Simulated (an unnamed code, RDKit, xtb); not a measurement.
# C3H8S2Si2: which of the isomers drawn lies lowest?, part 2 of 2

Which of a sample of isomers of C3H8S2Si2 is the most stable in the gas at 298.15 K, and what are its properties? The sample is small against all isomers, and the most stable one of this formula need not be in it.

xtb, the unnamed code and PySCF; isolated molecules. Earlier steps stand in the parts before.

## Step 10: c344a at MP2/def2-TZVPP

input.yaml reads:

```yaml
basis:
  gaussian:
    orbitals: def2-TZVPP
crystal:
  periodic: [false, false, false]
  atoms:
    - {symbol: C, position_ang: [-2.258357, 0.013412, 1.382193]}
    - {symbol: C, position_ang: [-1.288354, -0.457907, 0.581849]}
    - {symbol: C, position_ang: [-2.560271, 0.800273, -2.004591]}
    - {symbol: S, position_ang: [0.162260, -1.258901, 1.282047]}
    - {symbol: S, position_ang: [0.638925, -0.103005, -1.991964]}
    - {symbol: Si, position_ang: [1.649455, -0.542929, -0.133425]}
    - {symbol: Si, position_ang: [-1.392878, -0.493357, -1.304491]}
    - {symbol: H, position_ang: [-3.176989, 0.435676, 0.961755]}
    - {symbol: H, position_ang: [-2.182100, -0.010077, 2.474533]}
    - {symbol: H, position_ang: [2.334773, 0.687236, 0.352617]}
    - {symbol: H, position_ang: [2.664721, -1.620009, -0.286600]}
    - {symbol: H, position_ang: [-1.804698, -1.852985, -1.756983]}
    - {symbol: H, position_ang: [-2.539044, 0.782756, -3.105912]}
    - {symbol: H, position_ang: [-2.280620, 1.810699, -1.669245]}
    - {symbol: H, position_ang: [-3.596166, 0.594734, -1.686929]}
correlation:
  method: mp2
  frozen_orbitals: {C: 1, S: 5, Si: 5, H: 0}
```

Command:

```
$ dft run input.yaml --threads 4 --pin off --max-ram 7830MiB --events-out events.jsonl --progress --plain --runs-dir runs
```

Log:

```text
Warning: RAYON_NUM_THREADS=4 ignored (pool sized by the plan → 4); use --threads N
Functional definition: HF
  name "HF"
  exchange = exact_x
  correlation = 0
2159 factors; integrals over basis functions are off by at most 1.2e-3 eV
mean field evaluation 1: about -40577.1207 eV, gradient 3.7e1 eV
mean field evaluation 2: about -40577.6206 eV, gradient 3.7e1 eV
mean field evaluation 4: about -40581.9530 eV, gradient 4.9e0 eV
mean field evaluation 8: about -40582.0651 eV, gradient 3.8e-1 eV
mean field evaluation 16: about -40582.0664 eV, gradient 2.1e-6 eV
mean field -40582.06642664 eV, -1491.3634336664 hartree, gradient 2.1e-6 eV, S^2 0.000000; 0 other end points of the search recorded, 0 dependent functions left out; unrestricted orbitals would lower it
23 core orbitals not correlated: weight in the atoms' cores, before any rotation towards them, 1.000 or more for the frozen orbitals, at most 0.000 for the correlated occupied ones
reference -40582.06642664 eV, -1491.3634336664 hartree; 20, 20 occupied and 330, 330 virtual orbitals, 2159 factors
second order -29.42165813 eV of doubles, -0.00000000 eV of singles
Total energy: -40611.48808477 eV, -1492.4446596601 hartree
```

Wall time 15 s (4 threads of Arm Neoverse V1, shared host); peak memory 1.5 GiB.

## Step 11: c390a at CCSD(T)/def2-SVP

input.yaml reads:

```yaml
crystal:
  periodic: [false, false, false]
  atoms:
    - {symbol: C, position_ang: [-2.102727, -1.297311, -0.863587]}
    - {symbol: C, position_ang: [-0.902976, -0.917394, -1.329395]}
    - {symbol: C, position_ang: [0.118065, -0.179127, -0.503150]}
    - {symbol: S, position_ang: [0.460393, 2.107949, -2.963339]}
    - {symbol: S, position_ang: [-0.493372, -1.346314, -3.033054]}
    - {symbol: Si, position_ang: [0.251971, 1.695472, -0.837643]}
    - {symbol: Si, position_ang: [1.005915, 0.115065, -3.584651]}
    - {symbol: H, position_ang: [-2.371930, -1.120500, 0.181710]}
    - {symbol: H, position_ang: [-2.837371, -1.796845, -1.498846]}
    - {symbol: H, position_ang: [1.119403, -0.629465, -0.616432]}
    - {symbol: H, position_ang: [-0.142457, -0.262952, 0.566682]}
    - {symbol: H, position_ang: [1.427648, 2.220053, -0.084033]}
    - {symbol: H, position_ang: [-0.976487, 2.394958, -0.372489]}
    - {symbol: H, position_ang: [2.340343, -0.244345, -3.025949]}
    - {symbol: H, position_ang: [1.056436, 0.081815, -5.068524]}
basis:
  gaussian: {orbitals: def2-SVP}
correlation: {method: ccsd_t, frozen_orbitals: {C: 1, S: 5, Si: 5, H: 0}}
magnetization: {spin_polarized: false}
```

Command:

```
$ dft run input.yaml --threads 4 --pin off --max-ram 7830MiB --events-out events.jsonl --progress --plain --runs-dir runs
```

Log (excerpt; [...] marks lines left out):

```text
Warning: RAYON_NUM_THREADS=4 ignored (pool sized by the plan → 4); use --threads N
[... 2 set-up lines as earlier in the session ...]
[...]
1502 factors; integrals over basis functions are off by at most 1.2e-3 eV
[...]
mean field -40564.87954718 eV, -1490.7318274961 hartree, gradient 2.8e-6 eV, S^2 0.000000; 0 other end points of the search recorded, 0 dependent functions left out; unrestricted orbitals would lower it
23 core orbitals not correlated: weight in the atoms' cores, before any rotation towards them, 1.000 or more for the frozen orbitals, at most 0.000 for the correlated occupied ones
reference -40564.87954718 eV, -1490.7318274961 hartree; 20, 20 occupied and 111, 111 virtual orbitals, 1502 factors
second order -23.23645326 eV of doubles, -0.00000000 eV of singles
cycle   1  -24.57519691 eV  change    -1.3e0 eV  update   1.2e-1
[...]
cycle   9  -25.45606887 eV  change   -6.8e-7 eV  update   2.0e-5
perturbative correction -0.94418790 eV, -0.0346982653 hartree
Total energy: -40591.27980395 eV, -1491.7020190376 hartree
```

It took 29 s on 4 threads of Arm Neoverse V1, shared host; peak memory 1.2 GiB.

For c344a, c390a, c784a the log finds that unrestricted Hartree-Fock orbitals lie lower, a sign to watch the closed-shell reference there.

## Step 12: Free energies and the winner

Energies in kcal/mol from c344a; G adds the thermal terms to the CCSD(T)/def2-SVP + MP2/def2-TZVPP - MP2/def2-SVP energy. The columns left of the relaxed level are at the tight-binding geometries.

```csv
label,SMILES,spin,GFN2-xTB,HF/STO-3G,r2SCAN-D4/def2-SVP,B3LYP/def2-SVP,HF/def2-SVP,MP2/def2-SVP,CCSD(T)/def2-SVP + MP2/def2-TZVPP - MP2/def2-SVP,G,share at equilibrium,T1
c344a,C=C1S[SiH2]S[Si@@H]1C,singlet,0.0,0.0,0.0,0.0,0.0,0.0,0.0,0.0,100.0 %,0.012
c784a,C=CS[Si@@H]1C[SiH2]S1,singlet,14.2,23.0,12.0,10.2,11.1,11.4,10.7,10.0,< 0.1 %,0.012
c390a,C=C1C[SiH2]S[SiH2]S1,singlet,-7.2,12.5,10.2,9.7,10.7,9.1,10.7,10.7,< 0.1 %,0.012
```

Lowest found: c344a, `C=C1S[SiH2]S[Si@@H]1C`, a singlet. Bond lengths: C1–C2 1.343 Å, C2–S4 1.799 Å, S4–Si6 2.174 Å, S5–Si6 2.161 Å, C2–Si7 1.890 Å, C3–Si7 1.878 Å, S5–Si7 2.180 Å, C1–H8 1.095 Å, C1–H9 1.095 Å, Si6–H10 1.490 Å, Si6–H11 1.488 Å, Si7–H12 1.491 Å, C3–H13 1.102 Å, C3–H14 1.101 Å, C3–H15 1.103 Å. Some angles: C1–C2–S4 120.4°, C1–C2–Si7 124.2°, S4–C2–Si7 115.1°, C2–S4–Si6 98.7°, S4–Si6–S5 107.9°, Si6–S5–Si7 97.4°, C2–Si7–C3 113.2°, C2–Si7–S5 105.1°, C3–Si7–S5 109.8°, C2–C1–H8 120.8°.

```xyz
15

C    -2.2584    0.0134    1.3822
C    -1.2884   -0.4579    0.5818
C    -2.5603    0.8003   -2.0046
S     0.1623   -1.2589    1.2820
S     0.6389   -0.1030   -1.9920
Si    1.6495   -0.5429   -0.1334
Si   -1.3929   -0.4934   -1.3045
H    -3.1770    0.4357    0.9618
H    -2.1821   -0.0101    2.4745
H     2.3348    0.6872    0.3526
H     2.6647   -1.6200   -0.2866
H    -1.8047   -1.8530   -1.7570
H    -2.5390    0.7828   -3.1059
H    -2.2806    1.8107   -1.6692
H    -3.5962    0.5947   -1.6869
```

## Step 13: Outcome

The summary covers parts 1 to 2.

| quantity | value |
| --- | --- |
| lowest structure found | C=C1S[SiH2]S[Si@@H]1C, singlet |
| next finalist | C=CS[Si@@H]1C[SiH2]S1, singlet, 10.0 kcal/mol higher in G |
| share at equilibrium, among the finalists | 100.0 % |
| funnel | 14 starts, 14 minima at GFN2-xTB, 9 screening runs, 4 relaxed, 3 ranked |

The search ends on `C=C1S[SiH2]S[Si@@H]1C`. Among the finalists first place is clear (10.0 kcal/mol); structures outside the list aren't covered. HF/STO-3G, r2SCAN-D4/def2-SVP, B3LYP/def2-SVP, HF/def2-SVP and MP2/def2-SVP already put its bonding pattern lowest among the structures in one piece; GFN2-xTB favours the singlet C=C1C[SiH2]S[SiH2]S1. 4 minima inside the window were never screened. The search is not exhaustive (a finite list of starts, one conformer a finalist), so a lower isomer can't be ruled out. Patterns outside the rules of the enumeration were met only by chance.
